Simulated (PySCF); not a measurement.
# C5H6F3N: runs on many settings, part 2 of 2

PySCF 2.14.0. Atoms count from 0. Earlier steps stand in the parts before.

### Step 6. Indirect couplings: LC-wPBE/MINI

The job: settings as JSON, then the geometry in Å.

```
{"job": {"kind": "j", "xc": "LC-wPBE", "basis": "MINI", "grid": 0, "scf": {"max_cycle": 77}}, "charge": 0, "multiplicity": 1}
C      2.423443    -0.822993    -0.238535
C      1.276632     0.044009     0.118280
N      0.628510     0.657736    -0.763286
C     -0.484968     1.414365    -0.704421
C     -1.732177     0.966191    -0.497704
C     -2.013811    -0.443152    -0.120266
F     -1.523468    -1.352475    -0.989295
F     -3.328407    -0.685581    -0.024007
F     -1.484684    -0.790756     1.080325
H      3.321786    -0.484879     0.275337
H      2.585245    -0.819705    -1.311970
H      2.215465    -1.838481     0.095507
H      1.042581     0.126953     1.185029
H     -0.335283     2.443206    -1.008576
H     -2.595277     1.593552    -0.623986
```

With the program's defaults for keys left out, this is: LC-wPBE/MINI indirect spin-spin coupling, non-relativistic, gas phase.

Output:

```text
final grid: 13472 points
cycle   1  E = -543.7204290445  dE =  2.201e+00  |g| = 7.436e-01  |ddm| = 6.002e+00
cycle   2  E = -543.8700432751  dE = -1.496e-01  |g| = 4.446e-01  |ddm| = 1.743e+00
cycle   3  E = -543.9218354091  dE = -5.179e-02  |g| = 9.015e-02  |ddm| = 6.397e-01
cycle   4  E = -543.9242177989  dE = -2.382e-03  |g| = 2.739e-02  |ddm| = 1.516e-01
cycle   5  E = -543.9245018172  dE = -2.840e-04  |g| = 2.845e-03  |ddm| = 5.706e-02
cycle   6  E = -543.9245083720  dE = -6.555e-06  |g| = 1.476e-03  |ddm| = 9.218e-03
cycle   7  E = -543.9245094830  dE = -1.111e-06  |g| = 2.873e-04  |ddm| = 3.807e-03
cycle   8  E = -543.9245095521  dE = -6.908e-08  |g| = 1.349e-04  |ddm| = 1.005e-03
cycle   9  E = -543.9245093073  dE =  2.448e-07  |g| = 2.783e-05  |ddm| = 3.083e-04
cycle  10  E = -543.9245093079  dE = -6.055e-10  |g| = 7.703e-06  |ddm| = 9.952e-05
converged SCF energy = -543.9245093079

Indirect spin-spin couplings (Hz)
  i      j    bonds     total        FC       PSO       DSO        SD
  0 C    8 F    6      0.697     0.712    -0.013    -0.003     0.000
  0 C    9 H    1     71.828    70.772     0.229     0.827         -
  0 C   10 H    1     73.143    72.111     0.182     0.850         -
  0 C   11 H    1     71.154    70.076     0.234     0.844         -
  0 C   12 H    2      1.748     2.222    -0.269    -0.205         -
  0 C   13 H    4     -1.234    -0.947    -0.013    -0.274         -
  1 C    6 F    5      0.229    -0.022    -0.110     0.136     0.225
  1 C    8 F    5      0.671     0.499    -0.329     0.286     0.215
  1 C    9 H    2     -6.243    -6.159    -0.035    -0.049         -
  1 C   10 H    2     -5.091    -4.747    -0.263    -0.082         -
  1 C   11 H    2     -6.275    -6.269     0.001    -0.006         -
  1 C   12 H    1     90.255    89.250    -0.285     1.291         -
  1 C   13 H    3      5.473     6.100    -0.219    -0.407         -
  1 C   14 H    4     -1.376    -1.060     0.034    -0.350         -
  2 N    6 F    4     -0.559    -0.811    -0.097    -0.108     0.456
  2 N    7 F    4      0.319     0.262     0.022     0.098    -0.062
  2 N    8 F    4     -1.875    -1.861    -0.551    -0.047     0.585
  2 N    9 H    3     -2.038    -2.420     0.258     0.124         -
  2 N   10 H    3     -0.512    -0.658     0.220    -0.074         -
  2 N   11 H    3     -3.184    -3.528     0.230     0.115         -
  2 N   12 H    2      4.992     3.096     1.773     0.123         -
  2 N   13 H    2      0.456    -0.197     0.623     0.030         -
  2 N   14 H    3      0.222     0.044     0.017     0.162         -
  3 C    6 F    3     -3.034    -1.294    -0.367     0.064    -1.437
  3 C    7 F    3      4.906     0.415     3.126    -0.268     1.634
  3 C    8 F    3     -3.639    -1.696    -0.462     0.057    -1.538
  3 C    9 H    4     -1.404    -1.122    -0.013    -0.269         -
  3 C   10 H    4     -0.549    -0.305    -0.037    -0.207         -
  3 C   11 H    4     -0.976    -0.681    -0.028    -0.267         -
  3 C   12 H    3      1.226     1.366    -0.165     0.026         -
  3 C   13 H    1     94.923    93.569     0.100     1.253         -
  3 C   14 H    2     -4.961    -3.190    -1.549    -0.221         -
  4 C    6 F    2     13.746     9.299     1.061     0.166     3.220
  4 C    7 F    2     21.182    19.829     0.676     0.173     0.503
  4 C    8 F    2     16.199    10.269     2.294     0.180     3.457
  4 C    9 H    5      0.960     1.182     0.005    -0.227         -
  4 C   11 H    5      1.064     1.225    -0.004    -0.157         -
  4 C   12 H    4      1.683     1.682    -0.023     0.025         -
  4 C   13 H    2     -5.527    -3.931    -1.403    -0.193         -
  4 C   14 H    1     97.959    96.719    -0.107     1.347         -
  5 C    6 F    1   -334.542  -298.741   -38.660     1.816     1.044
  5 C    7 F    1   -322.362  -286.577   -38.691     1.774     1.132
  5 C    8 F    1   -327.365  -293.486   -37.055     1.806     1.370
  5 C    9 H    6     -0.225    -0.101     0.038    -0.162         -
  5 C   12 H    5     -0.326    -0.439    -0.032     0.146         -
  5 C   13 H    3      5.738     5.859     0.118    -0.238         -
  5 C   14 H    2     -1.414    -1.693     0.009     0.269         -
  6 F    7 F    2    195.885   -15.054   105.829     0.420   104.691
  6 F    8 F    2    205.359   -20.583   114.163     0.621   111.157
  6 F    9 H    7     -0.655    -0.066     0.002    -0.608     0.017
  6 F   10 H    7     -0.300    -0.004    -0.684     0.275     0.113
  6 F   11 H    7     -0.183    -0.087    -0.732     0.542     0.093
  6 F   12 H    6      1.065     0.296     0.994    -0.138    -0.086
  6 F   13 H    4      1.272     0.712     0.929    -1.140     0.770
  6 F   14 H    3      1.218     0.269     2.772    -1.207    -0.617
  7 F    8 F    2    201.206   -13.943   109.034     0.442   105.673
  7 F   11 H    7      0.341     0.032     0.919    -0.591    -0.019
  7 F   12 H    6      0.434    -0.152     1.352    -0.819     0.053
  7 F   13 H    4      1.088     0.476     1.754    -1.153     0.011
  7 F   14 H    3     -3.163    -3.823     0.479     0.776    -0.595
  8 F    9 H    7     -0.879    -0.297    -0.218    -0.399     0.035
  8 F   11 H    7     -0.305    -0.177    -0.725     0.472     0.125
  8 F   12 H    6     -1.561    -1.281    -2.305     1.667     0.358
  8 F   13 H    4      1.529     0.845     1.007    -1.134     0.811
  8 F   14 H    3      1.889     0.623     3.006    -1.130    -0.609
  9 H   10 H    2     -9.111    -7.552     0.714    -2.273         -
  9 H   11 H    2    -11.445   -10.062     0.716    -2.098         -
  9 H   12 H    3      0.794     1.067     0.064    -0.337         -
  9 H   13 H    5      1.569     2.260     0.110    -0.801         -
  9 H   14 H    6     -1.004    -0.189     0.174    -0.990         -
 10 H   11 H    2     -9.286    -7.820     0.696    -2.162         -
 10 H   12 H    3      3.705     5.788     0.466    -2.548         -
 10 H   13 H    5     -0.493     0.121     0.086    -0.700         -
 10 H   14 H    6     -0.783    -0.011     0.145    -0.917         -
 11 H   12 H    3      0.874     1.112     0.077    -0.315         -
 11 H   13 H    5      0.815     1.864     0.203    -1.252         -
 11 H   14 H    6     -0.732     0.104     0.159    -0.995         -
 12 H   13 H    4     -2.124    -1.206     0.083    -1.000         -
 12 H   14 H    5     -1.439    -0.619     0.145    -0.966         -
 13 H   14 H    3      4.189     4.571    -0.322    -0.061         -
```

Wall time 8.1 s (1 thread of Intel Xeon Platinum 8488C, shared host); peak memory 0.68 GiB.

A normal end doesn't make this result sound: grid level 0 is too coarse; the basis MINI is minimal. Its HOMO lies at -11.20 eV, against -8.00 eV in step 2 (WP04/ANO-RCC-VDZP), a different level, so the two don't compare directly.

### Step 7. Run by run: NMR shifts

Isotropic shieldings (ppm) of some atoms, chosen among heavy atoms and hydrogens apart, with basis size and wall time:

```
                         run    C1    C3    C5     C0    H12    H14      N2  functions  time
WP04/ANO-RCC-VDZP in benzene  19.9  35.4  42.8  155.1  23.96  27.19   -88.2        156  53 s
               PBE0/pcSseg-0  24.9  39.9  44.3  165.4  25.15  28.55  -122.3         93  11 s
           PBE0/ANO-RCC-VDZP  29.7  43.5  54.2  165.3  23.59  26.97   -90.4        156  41 s
```

### Step 8. Outcome

What follows sums up all 2 parts.

```
                                       quantity                                                                                    value
shieldings of C, H (WP04/ANO-RCC-VDZP, benzene)  C1 19.9, C3 35.4, C5 42.8, C4 89.9, C0 155.1, H12 24.0, H13 24.6, H14 27.2 ppm and more
                lowest singlet (BP86/def2-SVPD)                                                              4.10 eV (302 nm), f = 0.029
       brightest single state of those computed                                                              state 2, 5.42 eV, f = 0.187
                                 lowest triplet                                                                                  3.37 eV
                   range of the shielding of N2                                                                      -122.3 to -88.2 ppm
                  property runs in this session                                          5, of which 0 failed and 1 gave unsound results
```

**Reading.** Single values in the summary come from the first sound run of each kind (WP04/ANO-RCC-VDZP; BP86/def2-SVPD), which need not be the best level. At WP04/ANO-RCC-VDZP: Shielding is most anisotropic at N2 (span 485 ppm, paramagnetic term -414 ppm). The lowest singlet, at 4.10 eV, is HOMO→LUMO 0.88, HOMO→LUMO+1 0.12 and is weak; of the 6 states computed, the strongest absorption comes from state 2 at 5.42 eV. The lowest triplet lies 0.74 eV below the lowest singlet (triplets in Tamm-Dancoff, singlets in full TDDFT). In ppm, N2 moves most: its shielding spreads over 34.2 ppm, from -122.3 (PBE0/pcSseg-0) to -88.2 (WP04/ANO-RCC-VDZP in benzene).
